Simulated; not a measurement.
# K3Ge: one candidate of a structure search, part 2 of 2

Aim: relax a trial structure of K3Ge and see where it ends.

DFT PBE, scalar-relativistic, plane waves, PAW.

### Step 4. Relaxation repeated from the relaxed cell

File input.yaml:

```yaml
crystal:
  lattice:
    - [4.3339059772, 0.0, 0.0]
    - [-2.1669529886, 3.7532726739, 0.0]
    - [0.0, 0.0, 13.0262183568]
  atoms:
    - { symbol: K, position: [0.3333333333, 0.6666666667, 0.1796309475] }
    - { symbol: K, position: [0.0, 0.0, 0.5] }
    - { symbol: K, position: [0.3333333333, 0.6666666667, 0.8203690525] }
    - { symbol: Ge, position: [0.0, 0.0, 0.0] }
basis:
  ecutwfc: 420
kpoints:
  mp_grid: { grid: [12, 12, 4] }
hamiltonian:
  xc: pbe
scf:
  occupations: { method: gaussian, width: 0.1 }
output:
  forces: true
  stress: true
  eigenvalues: true
  write_density: true
  write_potential: true
  elf: true
  volumetric_format: npy
relax:
  adjacent_minimum: "off"
  f_tol: 0.01
  max_steps: 80
  cell: { stress_tol: 0.05 }
```

Command:

```bash
$ dft run input.yaml --threads 1 --pin off --max-ram 2560MiB --backend cpu --events-out ev --progress --plain --runs-dir out
```

What it wrote (excerpt; [...] marks lines left out):

```text
Warning: RAYON_NUM_THREADS=1 ignored (pool sized by the plan → 1); use --threads N
[...]
Pseudopotentials: kind: paw
Pseudopotential: K, paw, valence charge 9, recommended cutoff 420 eV (normal), K.paw
Pseudopotential: Ge, paw, valence charge 14, recommended cutoff 420 eV (normal), Ge.paw
Functional definition: PBE
[...]
Crystal: 4 atoms, lattice volume = 211.889 Å³
Basis set: ecut = 420 eV, 4165 PW (Γ), exchange–correlation on 60×60×180 points (8 copies of the dense FFT grid, shifted against one another)
Bands: 25, of which v1, the nominal top of the filled ones, is band 21 counted from 1 (20 counted from 0)
Symmetry: 12 space group operations
Space group: P-6m2 (ITA 187), of the structure as read, at distance tolerance 6.0e-5 Å
k-points: 57 of 576 (time reversal used)
[...]
  atom   4  Ge     0.00000000     0.00000000     0.00000000
[...]
--- Stress (GPa, compression-positive) ---
        0.006318       0.000000       0.000000
        0.000000       0.006318      -0.000000
        0.000000      -0.000000       0.012269
  P = ⅓ Tr σ = 0.0083 GPa (0.083 kbar)
--- Band table (eV; the first three rows and the last of 57) ---
[... band rows left out ...]
[...]
--- Relaxed structure (1 steps of the walk, 1 accepted, 1 SCFs on fresh bases) ---
  F+E_penalty+E_count = -8907.35503954 eV   max|allowed force component| = 8.158e-4 eV/Å   (the final SCF, on the basis selected at the relaxed cell)
  cell:  # Å, volume = 211.8888 Å³
    - [4.333905977218231, 0.0, 0.0]
    - [-2.1669529886091157, 3.753272673884211, 0.0]
    - [0.0, 0.0, 13.0262183568]
  atoms:
    - { symbol: K, position: [0.3333333333333333, 0.6666666666666666, 0.17963094750000003] }
    - { symbol: K, position: [0.0, -2.7755575615628914e-17, 0.5000000000000001] }
    - { symbol: K, position: [0.3333333333333333, 0.6666666666666666, 0.8203690525000001] }
    - { symbol: Ge, position: [0.0, -2.7755575615628914e-17, 0.0] }
```

Wall time 2.1 min (1 thread of Arm Neoverse N1, shared host); peak memory 0.54 GiB.

Relaxation path:

| step | energy from step 1 (eV/cell) | largest force component (eV/Å) | pressure (GPa) | volume (Å³) |
| --- | --- | --- | --- | --- |
| 1 | 0.0000 | 0.0009 | 0.01 | 211.89 |
| 2 | 0.0000 | 0.0008 | 0.01 | 211.89 |

Step 1 is the start. Step 2 repeats the geometry before it on a plane-wave basis chosen anew for that cell, so its energy need not be comparable with the rows above.

|  | before | after | change |
| --- | --- | --- | --- |
| a (Å) | 4.334 | 4.334 | 0.0 % |
| b (Å) | 4.334 | 4.334 | 0.0 % |
| c (Å) | 13.026 | 13.026 | 0.0 % |
| volume (Å³/atom) | 52.97 | 52.97 | 0.0 % |
| shortest distance (Å) | 3.426 | 3.426 | 0.0 % |
| space group (0.01 Å) | P-6m2 | P-6m2 | same |

Forces and stress were held to the start's 12 operations: a distortion of lower symmetry was not tested.

Density in a lattice plane of the grid's cell (edges 4.33 and 13.03 Å, at 1.000 of the third edge), which holds K and Ge.

Ten even steps from '0' (0.01 e/Å³) to '9' (56.34 e/Å³):
```
00000000
00000000
00000000
00000000
00000000
00000000
00000000
00000000
00000000
00000000
00000000
00000000
00000000
00000000
00000000
00000000
00000000
00000000
00000000
90000000
```
Columns run along the first of these edges and rows up along the second, over one cell in 8 and 20 even steps from the bottom left corner. Atoms in the plane (fractional): K at (1.00, 0.50), Ge at (1.00, 0.00).

ELF in the same plane.

Ten even steps from ' ' (0.03) to '@' (0.87):
```
--++**--..--**++
@@%%++      ++%%
%%**    ..    **
==::    ::    ::
--..          ..
----..      ..--
    ::======::  
::..  ..++..  ..
@@@@::  --  ::@@
++@@**  ::  **@@
@@@@::  --  ::@@
::..  ..++..  ..
    ::======::  
----..      ..--
--..          ..
==::    ::    ::
%%**    ..    **
@@%%++      ++%%
--++**--..--**++
--..====::====..
```
Columns run along the first of these edges and rows up along the second, over one cell in 8 and 20 even steps from the bottom left corner. Atoms in the plane (fractional): K at (1.00, 0.50), Ge at (1.00, 0.00).

Both are smooth fields of the valence electrons: close to the nuclei they are not physical.

Outside the cores ELF peaks at 0.84 beside Ge, off the lines to its neighbours, 1.4 Å from Ge.

### Step 5. Variant: ecutwfc 300 eV, lower_state_search standard

Edit input.yaml of step 4 so:

```diff
@@ -11,3 +11,3 @@
 basis:
-  ecutwfc: 420
+  ecutwfc: "300 eV"
 kpoints:
@@ -18,10 +18,7 @@
   occupations: { method: gaussian, width: 0.1 }
+  lower_state_search: standard
 output:
   forces: true
+  eigenvalues: true
   stress: true
-  eigenvalues: true
-  write_density: true
-  write_potential: true
-  elf: true
-  volumetric_format: npy
 relax:
```

Command:

```bash
$ dft run input.yaml --threads 1 --pin off --max-ram 2560MiB --backend cpu --events-out ev --progress --plain --runs-dir out
```

What it wrote (excerpt; [...] marks lines left out):

```text
Warning: basis.ecutwfc = 300 eV is below the records' recommended 420 eV, and the density's cutoff is lower with it unless basis.ecutrho_ratio is high enough to keep the records' density cutoff: compare with a run at a higher cutoff
Warning: RAYON_NUM_THREADS=1 ignored (pool sized by the plan → 1); use --threads N
[...]
[... 4 set-up lines as earlier in the session ...]
[...]
Crystal: 4 atoms, lattice volume = 211.889 Å³
Basis set: ecut = 300 eV, 2509 PW (Γ), exchange–correlation on 50×50×150 points (8 copies of the dense FFT grid, shifted against one another)
Bands: 25, of which v1, the nominal top of the filled ones, is band 21 counted from 1 (20 counted from 0)
[... 2 set-up lines as earlier in the session ...]
k-points: 57 of 576 (time reversal used)
[...]
  atom   2  K      0.00000000     0.00000000     0.00000000
  atom   3  K      0.00000000    -0.00000000    -0.00101588
  atom   4  Ge     0.00000000    -0.00000000     0.00000000
[...]
--- Stress (GPa, compression-positive) ---
        0.014207       0.000000       0.000000
       -0.000000       0.014207      -0.000000
        0.000000      -0.000000       0.015719
  P = ⅓ Tr σ = 0.0147 GPa (0.147 kbar)
--- Band table (eV; the first three rows and the last of 57) ---
[... band rows left out ...]
[...]
--- Relaxed structure (1 steps of the walk, 1 accepted, 1 SCFs on fresh bases) ---
  F+E_penalty+E_count = -8907.19589099 eV   max|allowed force component| = 1.016e-3 eV/Å   (the final SCF, on the basis selected at the relaxed cell)
  cell:  # Å, volume = 211.8888 Å³
    - [4.333905977218231, 0.0, 0.0]
    - [-2.1669529886091157, 3.753272673884211, 0.0]
    - [0.0, 0.0, 13.0262183568]
  atoms:
    - { symbol: K, position: [0.3333333333333333, 0.6666666666666666, 0.17963094750000003] }
    - { symbol: K, position: [0.0, -2.7755575615628914e-17, 0.5000000000000001] }
    - { symbol: K, position: [0.3333333333333333, 0.6666666666666666, 0.8203690525000001] }
    - { symbol: Ge, position: [0.0, -2.7755575615628914e-17, 0.0] }
```

It took 75 s on 1 thread of Arm Neoverse N1, shared host; peak memory 0.42 GiB.

| run | ending | energy change | pressure (GPa) | gap (eV) | force (eV/Å) | cycles | time |
| --- | --- | --- | --- | --- | --- | --- | --- |
| step 4 | converged | 0 | 0.0 | 0.00 | 0.00 | - | 2.1 min |
| variant | converged | +39.8 meV/atom | 0.0 | 0.00 | 0.00 | - | 75 s |

Changing the cutoff and search for lower states moves the energy by +39.8 meV/atom. The log warns that the cutoff is under what these potentials recommend, so the shift holds truncation error.

### Step 6. Summary of results

This closing draws on all 2 parts. Changes of volume or cell count from the first structure of part 1.

```
                              quantity                                                                        value
symmetry at the end (tolerance 0.05 Å)                                                  space group P-6m2 (No. 187)
                     conventional cell  a = 4.334 Å, b = 4.334 Å, c = 13.026 Å, α = 90.00°, β = 90.00°, γ = 120.00°
                                volume                                                                52.97 Å³/atom
              energy over the elements                                                                +0.25 eV/atom
                       gap on the mesh                                                                 none (metal)
```

In words: The space group P-6m2 (No. 187) is kept, and the volume per atom shrinks by 6.1 % from the first guess. The formation energy is positive, so the separate elements lie lower. No finished test with a distortion of lower symmetry is shown, so the end may be a saddle point.
